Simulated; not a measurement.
# YSb: response at fixed volumes, part 2 of 4

Aim: for YSb, find the volume at zero pressure and compute its response at set volumes.

DFT PBE+D3(BJ), scalar-relativistic, plane waves, PAW. The steps go on from the part before. The cell was made up by rule, so the compound may not exist in this form.

## (7) Elastic constants at 1.000 V0

input.yaml reads:

```yaml
crystal:
  lattice:
    - [0.0, 3.0642, 3.0642]
    - [3.0642, 0.0, 3.0642]
    - [3.0642, 3.0642, 0.0]
  atoms:
    - { symbol: "Y", position: [0.0, 0.0, 0.0] }
    - { symbol: Sb, position: [0.5, 0.5, 0.5] }
basis:
  ecutwfc: 420
kpoints:
  mp_grid: { grid: [12, 12, 12] }
hamiltonian:
  xc: pbe
  dispersion: d3bj
scf:
  occupations: { method: fermi_dirac, width: 0.15 }
output:
  forces: true
  stress: true
  eigenvalues: true
elastic:
  mode: relaxed_ion
  amplitude: 0.005
```

Started as:

```sh
> dft run input.yaml --threads 1 --pin off --max-ram 2560MiB --backend cpu --events-out ev --progress --plain --runs-dir out
```

Standard output:

```text
Warning: RAYON_NUM_THREADS=1 ignored (pool sized by the plan → 1); use --threads N
band count auto-derived: 19 (N_el = 26.0; filled up to band 13; 17 by the electrons, moments and atoms)
Engine: dft, x86_64-unknown-linux-gnu
Pseudopotentials: kind: paw
Pseudopotential: Y, paw, valence charge 11, recommended cutoff 420 eV (normal), Y.paw
Pseudopotential: Sb, paw, valence charge 15, recommended cutoff 420 eV (normal), Sb.paw
Functional definition: PBE
  parameter kappa = 0.804
  parameter beta = 0.06672455060314922
  exchange = pbe_x(kappa = kappa, mu = beta*pi^2/3)
  correlation = pbe_c(beta = beta)
Crystal: 2 atoms, lattice volume = 57.542 Å³
Basis set: ecut = 420 eV, 1139 PW (Γ), exchange–correlation on 60×60×60 points (8 copies of the dense FFT grid, shifted against one another)
Bands: 19, of which v1, the nominal top of the filled ones, is band 13 counted from 1 (12 counted from 0)
Symmetry: 48 space group operations
Space group: Fm-3m (ITA 225), of the structure as read, at distance tolerance 3.9e-5 Å
k-points: 72 of 1728
Non-local potential: Y, projectors of the file, l = 0: 3, l = 1: 2, l = 2: 2, l = 3: 1
Non-local potential: Sb, projectors of the file, l = 0: 2, l = 1: 2, l = 2: 2, l = 3: 2
PAW form: soft (Blöchl's): semilocal exchange-correlation on the pseudo side does not see the compensation charge
PAW one-centre angular grid: Y, 590 points (default); XC on 64 Gauss nodes
PAW one-centre angular grid: Sb, 590 points (default); XC on 64 Gauss nodes
Initial density: superposition of atomic densities (neutral atoms: chi_scale 0, normalization atom), corrected by the library's trained network
Initial wavefunctions: pseudopotential atomic-orbital guess
Functional: x = pbe(κ = 0.804, μ = 0.2195149727645171), c = pbe(β = 0.06672455060314922)
SCF iter   1: F=—  HF=-10336.396791 eV  |F-HF|=—  |Δ(HF+E_count)|=         —  Δρ=1.03e-3  dr2=6.48e-4  ethr=1.77e-3  ⟨swp⟩=5.7  Hψ=6813  notcnv=0
preconditioner: auto → Kerker (q_TF=auto, 2.390 Å⁻¹)  [metal: Δε(μ)=0.117 eV  Ē_g=7.399 eV  σ=0.150 eV  W_gap=0.19  n_scr=14 (ndim 8)  ℏωp=13.8 eV  f_vac=0.000  D(μ)=0.32/eV (n_scr^D=0)]
SCF iter   2: F=—  HF=-10336.395730 eV  |F-HF|=—  |Δ(HF+E_count)|=   1.06e-3  Δρ=5.45e-4  dr2=1.73e-4  ethr=2.49e-6  ⟨swp⟩=2.1  Hψ=2883  notcnv=0
SCF iter   3: F=—  HF=-10336.395758 eV  |F-HF|=—  |Δ(HF+E_count)|=   2.82e-5  Δρ=2.96e-4  dr2=5.91e-5  ethr=6.64e-7  ⟨swp⟩=2.1  Hψ=2240  notcnv=0
SCF iter   4: F=—  HF=-10336.395777 eV  |F-HF|=—  |Δ(HF+E_count)|=   1.89e-5  Δρ=7.50e-5  dr2=3.54e-6  ethr=2.27e-7  ⟨swp⟩=2.4  Hψ=2027  notcnv=0
SCF iter   5: F=—  HF=-10336.395777 eV  |F-HF|=—  |Δ(HF+E_count)|=   3.62e-7  Δρ=1.51e-5  dr2=1.56e-7  ethr=1.36e-8  ⟨swp⟩=2.8  Hψ=2289  notcnv=0
SCF iter   6: F=—  HF=-10336.395777 eV  |F-HF|=—  |Δ(HF+E_count)|=   6.58e-7  Δρ=4.41e-6  dr2=9.87e-9  ethr=6.01e-10  ⟨swp⟩=2.0  Hψ=1655  notcnv=0
SCF iter   7: F=—  HF=-10336.395777 eV  |F-HF|=—  |Δ(HF+E_count)|=   7.69e-9  Δρ=9.24e-7  dr2=4.11e-10  ethr=3.80e-11  ⟨swp⟩=2.4  Hψ=1971  notcnv=0
SCF iter   8: F=—  HF=-10336.395777 eV  |F-HF|=—  |Δ(HF+E_count)|=  4.58e-10  Δρ=1.22e-7  dr2=5.98e-12  ethr=1.58e-12  ⟨swp⟩=2.2  Hψ=1860  notcnv=0
SCF iter   9: F=—  HF=-10336.395777 eV  |F-HF|=—  |Δ(HF+E_count)|=  7.28e-12  Δρ=4.84e-8  dr2=8.15e-13  ethr=2.30e-14 (applied; sched 1.00e-12)  ⟨swp⟩=2.1  Hψ=1691  notcnv=0
SCF iter  10: F=-10336.395777 eV  HF=-10336.395777 eV  |F-HF|=0.00e0  |Δ(HF+E_count)|=  1.82e-12  Δρ=3.41e-9  dr2=4.19e-15  ethr=1.00e-12  ⟨swp⟩=3.0  Hψ=5120  notcnv=0
SCF 1 converged in 10 iterations: F = -10336.395777 eV  dr2 = 4.19e-15
Crystal: 2 atoms, lattice volume = 56.966 Å³
Basis set: ecut = 420 eV, 1115 PW (Γ), exchange–correlation on 60×60×60 points (8 copies of the dense FFT grid, shifted against one another)
Symmetry: 16 space group operations
k-points: 163 of 1728
Initial density: handed on by an earlier stage of this run
Initial wavefunctions: those handed on with the density
iter 1 solved again at ethr=4.28e-6 eV; its pass at ethr=3.10e-3 eV (dr2=1.11e-3 eV) is discarded
SCF iter   1: F=—  HF=-10336.393621 eV  |F-HF|=—  |Δ(HF+E_count)|=         —  Δρ=1.03e-3  dr2=1.16e-3  ethr=4.28e-6  ⟨swp⟩=2.0  Hψ=18579  notcnv=0
preconditioner: auto → Kerker (q_TF=auto, 2.394 Å⁻¹)  [metal: Δε(μ)=0.106 eV  Ē_g=7.434 eV  σ=0.150 eV  W_gap=0.17  n_scr=14 (ndim 8)  ℏωp=13.9 eV  f_vac=0.000  D(μ)=0.33/eV (n_scr^D=0)]
SCF iter   2: F=—  HF=-10336.393362 eV  |F-HF|=—  |Δ(HF+E_count)|=   2.59e-4  Δρ=6.59e-4  dr2=4.84e-4  ethr=4.28e-6  ⟨swp⟩=1.0  Hψ=3097  notcnv=0
SCF iter   3: F=—  HF=-10336.393187 eV  |F-HF|=—  |Δ(HF+E_count)|=   1.75e-4  Δρ=1.11e-4  dr2=9.33e-6  ethr=1.86e-6  ⟨swp⟩=2.0  Hψ=3690  notcnv=0
SCF iter   4: F=—  HF=-10336.393191 eV  |F-HF|=—  |Δ(HF+E_count)|=   4.50e-6  Δρ=3.94e-5  dr2=1.13e-6  ethr=3.59e-8  ⟨swp⟩=2.7  Hψ=5150  notcnv=0
SCF iter   5: F=—  HF=-10336.393192 eV  |F-HF|=—  |Δ(HF+E_count)|=   7.74e-7  Δρ=9.11e-6  dr2=5.67e-8  ethr=4.34e-9  ⟨swp⟩=2.9  Hψ=4638  notcnv=0
SCF iter   6: F=—  HF=-10336.393192 eV  |F-HF|=—  |Δ(HF+E_count)|=   1.28e-8  Δρ=2.22e-6  dr2=2.88e-9  ethr=2.18e-10  ⟨swp⟩=2.1  Hψ=3808  notcnv=0
SCF iter   7: F=—  HF=-10336.393192 eV  |F-HF|=—  |Δ(HF+E_count)|=   1.43e-9  Δρ=4.60e-7  dr2=9.99e-11  ethr=1.11e-11  ⟨swp⟩=2.0  Hψ=3603  notcnv=0
SCF iter   8: F=—  HF=-10336.393192 eV  |F-HF|=—  |Δ(HF+E_count)|=  6.00e-11  Δρ=9.31e-8  dr2=4.24e-12  ethr=3.84e-13 (applied; sched 1.00e-12)  ⟨swp⟩=2.0  Hψ=5015  notcnv=0
SCF iter   9: F=—  HF=-10336.393192 eV  |F-HF|=—  |Δ(HF+E_count)|=  1.82e-12  Δρ=2.28e-8  dr2=4.29e-13  ethr=1.63e-14 (applied; sched 1.00e-12)  ⟨swp⟩=2.0  Hψ=4838  notcnv=0
SCF iter  10: F=-10336.393192 eV  HF=-10336.393192 eV  |F-HF|=0.00e0  |Δ(HF+E_count)|=  1.82e-12  Δρ=6.06e-9  dr2=2.54e-14  ethr=1.00e-12  ⟨swp⟩=4.8  Hψ=8887  notcnv=0
SCF 2 converged in 10 iterations: F = -10336.393192 eV  dr2 = 2.54e-14
Crystal: 2 atoms, lattice volume = 58.117 Å³
iter 1 solved again at ethr=6.27e-9 eV; its pass at ethr=3.10e-3 eV (dr2=1.63e-6 eV) is discarded
SCF iter   1: F=—  HF=-10336.392460 eV  |F-HF|=—  |Δ(HF+E_count)|=         —  Δρ=4.00e-5  dr2=1.79e-6  ethr=6.27e-9  ⟨swp⟩=2.1  Hψ=16450  notcnv=0
preconditioner: auto → Kerker (q_TF=auto, 2.386 Å⁻¹)  [metal: Δε(μ)=0.021 eV  Ē_g=7.340 eV  σ=0.150 eV  W_gap=0.03  n_scr=14 (ndim 8)  ℏωp=13.8 eV  f_vac=0.000  D(μ)=0.32/eV (n_scr^D=0)]
SCF iter   2: F=—  HF=-10336.392463 eV  |F-HF|=—  |Δ(HF+E_count)|=   2.97e-6  Δρ=2.62e-5  dr2=7.82e-7  ethr=6.27e-9  ⟨swp⟩=1.0  Hψ=3097  notcnv=0
SCF iter   3: F=—  HF=-10336.392463 eV  |F-HF|=—  |Δ(HF+E_count)|=   1.71e-7  Δρ=4.09e-6  dr2=1.29e-8  ethr=3.01e-9  ⟨swp⟩=2.0  Hψ=3736  notcnv=0
SCF iter   4: F=—  HF=-10336.392463 eV  |F-HF|=—  |Δ(HF+E_count)|=   5.35e-9  Δρ=1.45e-6  dr2=1.48e-9  ethr=4.95e-11  ⟨swp⟩=2.4  Hψ=4795  notcnv=0
SCF iter   5: F=—  HF=-10336.392463 eV  |F-HF|=—  |Δ(HF+E_count)|=  1.84e-10  Δρ=3.37e-7  dr2=6.97e-11  ethr=5.71e-12  ⟨swp⟩=2.1  Hψ=4788  notcnv=0
SCF iter   6: F=—  HF=-10336.392463 eV  |F-HF|=—  |Δ(HF+E_count)|=  2.55e-11  Δρ=8.21e-8  dr2=3.63e-12  ethr=2.68e-13 (applied; sched 1.00e-12)  ⟨swp⟩=2.5  Hψ=4478  notcnv=0
SCF iter   7: F=—  HF=-10336.392463 eV  |F-HF|=—  |Δ(HF+E_count)|=  1.82e-12  Δρ=1.56e-8  dr2=1.11e-13  ethr=1.39e-14 (applied; sched 1.00e-12)  ⟨swp⟩=2.0  Hψ=3559  notcnv=0
SCF iter   8: F=-10336.392463 eV  HF=-10336.392463 eV  |F-HF|=0.00e0  |Δ(HF+E_count)|=  1.82e-12  Δρ=2.53e-9  dr2=1.76e-15  ethr=1.00e-12  ⟨swp⟩=4.0  Hψ=8790  notcnv=0
SCF 3 converged in 8 iterations: F = -10336.392463 eV  dr2 = 1.76e-15
Crystal: 2 atoms, lattice volume = 57.829 Å³
SCF iter   1: F=—  HF=-10336.394812 eV  |F-HF|=—  |Δ(HF+E_count)|=         —  Δρ=2.91e-6  dr2=1.10e-10  ethr=1.00e-12  ⟨swp⟩=9.7  Hψ=22098  notcnv=0
preconditioner: auto → Kerker (q_TF=auto, 2.388 Å⁻¹)  [metal: Δε(μ)=0.107 eV  Ē_g=7.364 eV  σ=0.150 eV  W_gap=0.17  n_scr=14 (ndim 8)  ℏωp=13.8 eV  f_vac=0.000  D(μ)=0.32/eV (n_scr^D=0)]
SCF iter   2: F=—  HF=-10336.394812 eV  |F-HF|=—  |Δ(HF+E_count)|=   3.46e-8  Δρ=1.48e-6  dr2=2.84e-11  ethr=4.22e-13 (applied; sched 1.00e-12)  ⟨swp⟩=1.0  Hψ=4405  notcnv=0
SCF iter   3: F=-10336.394812 eV  HF=-10336.394812 eV  |F-HF|=3.64e-12  |Δ(HF+E_count)|=   1.19e-8  Δρ=9.11e-9  dr2=2.26e-14  ethr=1.00e-12  ⟨swp⟩=4.4  Hψ=11875  notcnv=0
SCF 4 converged in 3 iterations: F = -10336.394812 eV  dr2 = 2.26e-14
Crystal: 2 atoms, lattice volume = 57.254 Å³
Basis set: ecut = 420 eV, 1131 PW (Γ), exchange–correlation on 60×60×60 points (8 copies of the dense FFT grid, shifted against one another)
SCF iter   1: F=—  HF=-10336.395267 eV  |F-HF|=—  |Δ(HF+E_count)|=         —  Δρ=1.02e-6  dr2=1.97e-11  ethr=1.00e-12  ⟨swp⟩=9.7  Hψ=22331  notcnv=0
preconditioner: auto → Kerker (q_TF=auto, 2.392 Å⁻¹)  [metal: Δε(μ)=0.107 eV  Ē_g=7.416 eV  σ=0.150 eV  W_gap=0.17  n_scr=14 (ndim 8)  ℏωp=13.9 eV  f_vac=0.000  D(μ)=0.32/eV (n_scr^D=0)]
SCF iter   2: F=—  HF=-10336.395267 eV  |F-HF|=—  |Δ(HF+E_count)|=   3.97e-9  Δρ=5.18e-7  dr2=5.65e-12  ethr=7.59e-14 (applied; sched 1.00e-12)  ⟨swp⟩=1.1  Hψ=4472  notcnv=0
SCF iter   3: F=-10336.395267 eV  HF=-10336.395267 eV  |F-HF|=0.00e0  |Δ(HF+E_count)|=   1.37e-9  Δρ=1.28e-8  dr2=2.99e-14  ethr=1.00e-12  ⟨swp⟩=4.0  Hψ=12177  notcnv=0
SCF 5 converged in 3 iterations: F = -10336.395267 eV  dr2 = 2.99e-14
Crystal: 2 atoms, lattice volume = 57.540 Å³
Symmetry: 8 space group operations
k-points: 280 of 1728
iter 1 solved again at ethr=6.97e-8 eV; its pass at ethr=3.10e-3 eV (dr2=1.81e-5 eV) is discarded
SCF iter   1: F=—  HF=-10336.395364 eV  |F-HF|=—  |Δ(HF+E_count)|=         —  Δρ=3.09e-4  dr2=3.80e-5  ethr=6.97e-8  ⟨swp⟩=3.0  Hψ=33329  notcnv=0
eigensolver tolerance schedule calibrated: the retry pair's looser diagonalisation under-reported the residual by θ = 0.52 (0.11/decade); ethr = c·dr2/N_el runs at the constant in force after the calibration composes with the one it found (an armed cap, an earlier calibration), c = 7.9e-2
preconditioner: auto → Kerker (q_TF=auto, 2.390 Å⁻¹)  [metal: Δε(μ)=0.088 eV  Ē_g=7.390 eV  σ=0.150 eV  W_gap=0.14  n_scr=14 (ndim 8)  ℏωp=13.8 eV  f_vac=0.000  D(μ)=0.32/eV (n_scr^D=0)]
SCF iter   2: F=—  HF=-10336.395369 eV  |F-HF|=—  |Δ(HF+E_count)|=   5.39e-6  Δρ=1.93e-4  dr2=1.54e-5  ethr=6.97e-8  ⟨swp⟩=1.0  Hψ=5320  notcnv=0
SCF iter   3: F=—  HF=-10336.395373 eV  |F-HF|=—  |Δ(HF+E_count)|=   3.80e-6  Δρ=2.06e-5  dr2=4.03e-7  ethr=4.65e-8  ⟨swp⟩=2.1  Hψ=6422  notcnv=0
SCF iter   4: F=—  HF=-10336.395373 eV  |F-HF|=—  |Δ(HF+E_count)|=   3.52e-7  Δρ=4.88e-6  dr2=3.05e-8  ethr=1.22e-9  ⟨swp⟩=2.0  Hψ=6518  notcnv=0
SCF iter   5: F=—  HF=-10336.395373 eV  |F-HF|=—  |Δ(HF+E_count)|=   4.52e-9  Δρ=1.07e-6  dr2=6.57e-10  ethr=9.24e-11  ⟨swp⟩=2.0  Hψ=6483  notcnv=0
SCF iter   6: F=—  HF=-10336.395373 eV  |F-HF|=—  |Δ(HF+E_count)|=  1.60e-10  Δρ=2.27e-7  dr2=2.00e-11  ethr=1.99e-12  ⟨swp⟩=2.0  Hψ=7353  notcnv=0
SCF iter   7: F=—  HF=-10336.395373 eV  |F-HF|=—  |Δ(HF+E_count)|=  1.09e-11  Δρ=6.50e-8  dr2=1.81e-12  ethr=6.07e-14 (applied; sched 1.00e-12)  ⟨swp⟩=2.0  Hψ=8730  notcnv=0
SCF iter   8: F=-10336.395373 eV  HF=-10336.395373 eV  |F-HF|=1.82e-12  |Δ(HF+E_count)|=    0.00e0  Δρ=1.64e-8  dr2=8.95e-14  ethr=1.00e-12  ⟨swp⟩=3.8  Hψ=20289  notcnv=0
SCF 6 converged in 8 iterations: F = -10336.395373 eV  dr2 = 8.95e-14
iter 1 solved again at ethr=3.35e-10 eV; its pass at ethr=3.10e-3 eV (dr2=8.71e-8 eV) is discarded
SCF iter   1: F=—  HF=-10336.395370 eV  |F-HF|=—  |Δ(HF+E_count)|=         —  Δρ=1.16e-5  dr2=9.74e-8  ethr=3.35e-10  ⟨swp⟩=2.8  Hψ=28980  notcnv=0
preconditioner: auto → Kerker (q_TF=auto, 2.390 Å⁻¹)  [metal: Δε(μ)=0.087 eV  Ē_g=7.390 eV  σ=0.150 eV  W_gap=0.14  n_scr=14 (ndim 8)  ℏωp=13.8 eV  f_vac=0.000  D(μ)=0.32/eV (n_scr^D=0)]
SCF iter   2: F=—  HF=-10336.395373 eV  |F-HF|=—  |Δ(HF+E_count)|=   3.33e-6  Δρ=6.99e-6  dr2=3.65e-8  ethr=3.35e-10  ⟨swp⟩=1.0  Hψ=5323  notcnv=0
SCF iter   3: F=—  HF=-10336.395373 eV  |F-HF|=—  |Δ(HF+E_count)|=   3.53e-8  Δρ=9.35e-7  dr2=2.81e-10  ethr=1.40e-10  ⟨swp⟩=2.0  Hψ=6174  notcnv=0
SCF iter   4: F=—  HF=-10336.395373 eV  |F-HF|=—  |Δ(HF+E_count)|=  8.95e-10  Δρ=1.73e-7  dr2=1.73e-11  ethr=1.08e-12  ⟨swp⟩=3.0  Hψ=9023  notcnv=0
SCF iter   5: F=—  HF=-10336.395373 eV  |F-HF|=—  |Δ(HF+E_count)|=  7.28e-12  Δρ=5.13e-8  dr2=1.93e-12  ethr=6.66e-14 (applied; sched 1.00e-12)  ⟨swp⟩=2.0  Hψ=8676  notcnv=0
SCF iter   6: F=—  HF=-10336.395373 eV  |F-HF|=—  |Δ(HF+E_count)|=  3.64e-12  Δρ=1.73e-8  dr2=2.31e-13  ethr=7.44e-15 (applied; sched 1.00e-12)  ⟨swp⟩=2.0  Hψ=6511  notcnv=0
SCF iter   7: F=-10336.395373 eV  HF=-10336.395373 eV  |F-HF|=1.82e-12  |Δ(HF+E_count)|=  3.64e-12  Δρ=3.97e-9  dr2=9.41e-15  ethr=1.00e-12  ⟨swp⟩=4.1  Hψ=14995  notcnv=0
SCF 7 converged in 7 iterations: F = -10336.395373 eV  dr2 = 9.41e-15
Crystal: 2 atoms, lattice volume = 57.541 Å³
SCF iter   1: F=—  HF=-10336.395675 eV  |F-HF|=—  |Δ(HF+E_count)|=         —  Δρ=2.17e-6  dr2=5.87e-11  ethr=1.00e-12  ⟨swp⟩=9.8  Hψ=36930  notcnv=0
preconditioner: auto → Kerker (q_TF=auto, 2.390 Å⁻¹)  [metal: Δε(μ)=0.102 eV  Ē_g=7.390 eV  σ=0.150 eV  W_gap=0.16  n_scr=14 (ndim 8)  ℏωp=13.8 eV  f_vac=0.000  D(μ)=0.32/eV (n_scr^D=0)]
SCF iter   2: F=—  HF=-10336.395675 eV  |F-HF|=—  |Δ(HF+E_count)|=   1.86e-8  Δρ=1.10e-6  dr2=1.55e-11  ethr=2.26e-13 (applied; sched 1.00e-12)  ⟨swp⟩=1.0  Hψ=7573  notcnv=0
SCF iter   3: F=—  HF=-10336.395675 eV  |F-HF|=—  |Δ(HF+E_count)|=   6.43e-9  Δρ=1.06e-8  dr2=1.28e-13  ethr=5.97e-14 (applied; sched 1.00e-12)  ⟨swp⟩=1.1  Hψ=5363  notcnv=0
SCF iter   4: F=-10336.395675 eV  HF=-10336.395675 eV  |F-HF|=7.28e-12  |Δ(HF+E_count)|=  7.28e-12  Δρ=3.47e-9  dr2=1.40e-14  ethr=1.00e-12  ⟨swp⟩=4.2  Hψ=15287  notcnv=0
SCF 8 converged in 4 iterations: F = -10336.395675 eV  dr2 = 1.40e-14
SCF iter   1: F=—  HF=-10336.395675 eV  |F-HF|=—  |Δ(HF+E_count)|=         —  Δρ=2.17e-6  dr2=5.87e-11  ethr=1.00e-12  ⟨swp⟩=9.4  Hψ=38026  notcnv=0
SCF iter   2: F=—  HF=-10336.395675 eV  |F-HF|=—  |Δ(HF+E_count)|=   1.86e-8  Δρ=1.10e-6  dr2=1.56e-11  ethr=2.26e-13 (applied; sched 1.00e-12)  ⟨swp⟩=1.0  Hψ=7566  notcnv=0
SCF iter   3: F=—  HF=-10336.395675 eV  |F-HF|=—  |Δ(HF+E_count)|=   6.42e-9  Δρ=1.09e-8  dr2=1.34e-13  ethr=5.98e-14 (applied; sched 1.00e-12)  ⟨swp⟩=1.1  Hψ=5358  notcnv=0
SCF iter   4: F=-10336.395675 eV  HF=-10336.395675 eV  |F-HF|=5.46e-12  |Δ(HF+E_count)|=  5.46e-12  Δρ=3.35e-9  dr2=1.25e-14  ethr=1.00e-12  ⟨swp⟩=4.3  Hψ=15329  notcnv=0
SCF 9 converged in 4 iterations: F = -10336.395675 eV  dr2 = 1.25e-14
SCF converged after 10 iterations
Free energy (F): -10336.395777 eV
Harris-Foulkes:  -10336.395777 eV  (|F-HF|=0.00e0)
Internal energy: -10336.370114 eV  (E = F + TS)
E sigma→0 (E₀):  -10336.382946 eV
Entropy (-TS):   -0.025663 eV (-12.832 meV/atom)
Fermi energy:    10.425837 eV
--- Per-component energies (eV) ---
  E_band       = -261.368826
  E_kinetic    = 514.456370
  E_local      = -2181.765885  (includes V_loc(G=0)·N_el)
  E_nonlocal   = 413.139347
  E_hartree    = 920.566921
  E_xc         = -313.216363
  E_vxc        = -297.382056  (∫ρ·V_xc dr)
  E_paw        = -7402.483555  (= ΣΔE_a)
  E_vpaw       = -550.950446  (= ΣTr[D̂ρ^β])
  E_aug_tail   = 0.000001  (compensation charges beyond the density's cutoff)
  E_ewald      = -2286.187062
  E_disp       = -0.879889  (pairwise vdW)
  E_smearing   = -0.025663  (= −TS)
  E_closure    = 0.000000  (closes the sum)
  Σ components = -10336.395777   (vs F -10336.395777, Δ=0.00e0)
--- Forces (eV/Å), atoms counted from 1 ---
  atom   1  Y     -0.00000000     0.00000000    -0.00000000
  atom   2  Sb     0.00000000    -0.00000000    -0.00000000
  max |Σ_I F_I| component: 8.22e-29 eV/Å
--- Stress (GPa, compression-positive) ---
       -0.134690       0.000000      -0.000000
       -0.000000      -0.134690      -0.000000
       -0.000000       0.000000      -0.134690
  P = ⅓ Tr σ = -0.1347 GPa (-1.347 kbar)
--- Band table (eV; the first three rows and the last of 72) ---
  k-point 0: bands = ["-32.3522", "-17.6019", "-17.6019", "-17.5666", "-17.5666", "-17.5666", "-12.3274", "-12.3274", "-12.3274", "0.4505", "11.1897", "11.1897", "11.1897", "11.5138", "11.5138", "11.5138", "12.1429", "12.1429", "14.6042"]
  k-point 1: bands = ["-32.3518", "-17.6024", "-17.6024", "-17.5666", "-17.5664", "-17.5664", "-12.3352", "-12.3267", "-12.3267", "0.5267", "10.3468", "10.6259", "10.6259", "11.6696", "11.6696", "11.9060", "12.7484", "12.7484", "15.0879"]
  k-point 2: bands = ["-32.3507", "-17.6039", "-17.6039", "-17.5664", "-17.5658", "-17.5658", "-12.3565", "-12.3248", "-12.3248", "0.7470", "9.1893", "9.9274", "9.9274", "11.9157", "11.9157", "12.1108", "13.7783", "13.7783", "16.0785"]
  k-point 71: bands = ["-32.3450", "-17.6058", "-17.5990", "-17.5646", "-17.5646", "-17.5602", "-12.3919", "-12.3919", "-12.3558", "1.8764", "7.9602", "7.9602", "8.1411", "12.8017", "12.8017", "13.2919", "14.0869", "14.5517", "18.3004"]
--- Elastic constants: 2 strain directions × 4 members + reference (group order 48) ---
  dense FFT box of the reference and of every strained cell: 30×30×30
  strains applied: 11, 23; error gains: componentwise 1.00 (the most a stress slope's error grows in a printed constant), spectral 1.73 (1 for all six strains in a standard setting)
  pairwise dispersion correction: d3bj (s6 = 1.0, s8 = 0.7875, a1 = 0.4289, a2_bohr = 4.4407), with the weights of each atom's references fixed at the reference crystal's, and the forces and stress that the weights' published response gives there kept as a pressure on the atom's counted neighbours (hamiltonian.dispersion)
  C = ∂σ_k/∂η_j (tension-positive GPa; Voigt order 11 22 33 23 13 12):
       164.084     14.771     14.771     -0.000     -0.000     -0.000
        14.771    164.084     14.771      0.000     -0.000     -0.000
        14.771     14.771    164.084     -0.000     -0.000      0.000
         0.000      0.000      0.000     22.462      0.000     -0.000
        -0.000      0.000      0.000     -0.000     22.462     -0.000
         0.000     -0.000      0.000     -0.000     -0.000     22.462
  reference stress σ⁰ (GPa):      0.135      0.135      0.135     -0.000      0.000      0.000
  C* (energy form; C + prestress term) asymmetry max|C*_kj − C*_jk| = 1.066e-14 GPa — a small one proves nothing (zero by symmetry where the batch's group is 432, −43m or m−3m); a large one is finite-difference/SCF noise where every solve meets its electron count
  moduli (Voigt/Reuss/Hill, GPa): K = 64.54/64.54/64.54   G = 43.34/31.18/37.26   E = 93.74   ν = 0.258
  mechanically stable: yes (min eigenvalue of sym C = 22.46 GPa)
  strain η (Voigt 11):  stress-route row diagonal C_11 = 164.08 GPa, energy-path curvature d²(F+E_count+ΔE)/dδ²/Ω₀ = 164.09 GPa
    cells at ±δ against ±2δ: C11 164.16 and 164.41 GPa, apart by 0.15 % of the column's largest entry
         δ    σ_11 (GPa)             F (eV)   n_scf  n_hpsi   n_pw
    -1.000e-2      -1.6086      -10336.3931923      10   63911   1130   relax 0 steps, max|allowed force component| 6.41e-30 eV/Å
    -5.000e-3      -0.7109      -10336.3952672       3   41584   1131   relax 0 steps, max|allowed force component| 2.56e-29 eV/Å
     5.000e-3       0.9307      -10336.3948118       3   40984   1158   relax 0 steps, max|allowed force component| 5.52e-30 eV/Å
     1.000e-2       1.6796      -10336.3924630       8   52297   1158   relax 0 steps, max|allowed force component| 3.65e-30 eV/Å
  strain η (Voigt 23):  stress-route row diagonal C_44 = 22.46 GPa, energy-path curvature d²(F+E_count+ΔE)/dδ²/Ω₀ = 22.40 GPa
    cells at ±δ against ±2δ: C44 22.46 and 22.46 GPa, apart by 0.00 % of the column's largest entry
         δ    σ_23 (GPa)             F (eV)   n_scf  n_hpsi   n_pw
    -1.000e-2      -0.2246      -10336.3953733       8   98918   1141   relax 0 steps, max|allowed force component| 1.19e-28 eV/Å
    -5.000e-3      -0.1123      -10336.3956755       4   70757   1139   relax 0 steps, max|allowed force component| 4.93e-32 eV/Å
     5.000e-3       0.1123      -10336.3956755       4   69623   1139   relax 0 steps, max|allowed force component| 1.26e-29 eV/Å
     1.000e-2       0.2246      -10336.3953733       7   84148   1141   relax 0 steps, max|allowed force component| 1.51e-28 eV/Å
```

It took 3.4 min on 1 thread of Intel Xeon at 2.50GHz (Skylake/Cascade Lake), shared host; peak memory 0.58 GiB.

What follows for a polycrystal (Hill averages; density 6.079 g/cm³):

| quantity | value |
| --- | --- |
| bulk modulus B | 64.5 GPa |
| shear modulus G | 37.3 GPa |
| B/G | 1.73 |
| universal anisotropy index | 1.95 |
| sound speeds v_l, v_t | 4335, 2476 m/s |
| Debye temperature Θ | 267 K |

Young's modulus by Cartesian direction:

```
direction  E (GPa)
(1, 0, 0)      162
(0, 1, 0)      162
(0, 0, 1)      162
(1, 1, 0)       72
(1, 0, 1)       72
(0, 1, 1)       72
(1, 1, 1)       60
```

(Continued in part 3 of 4.)
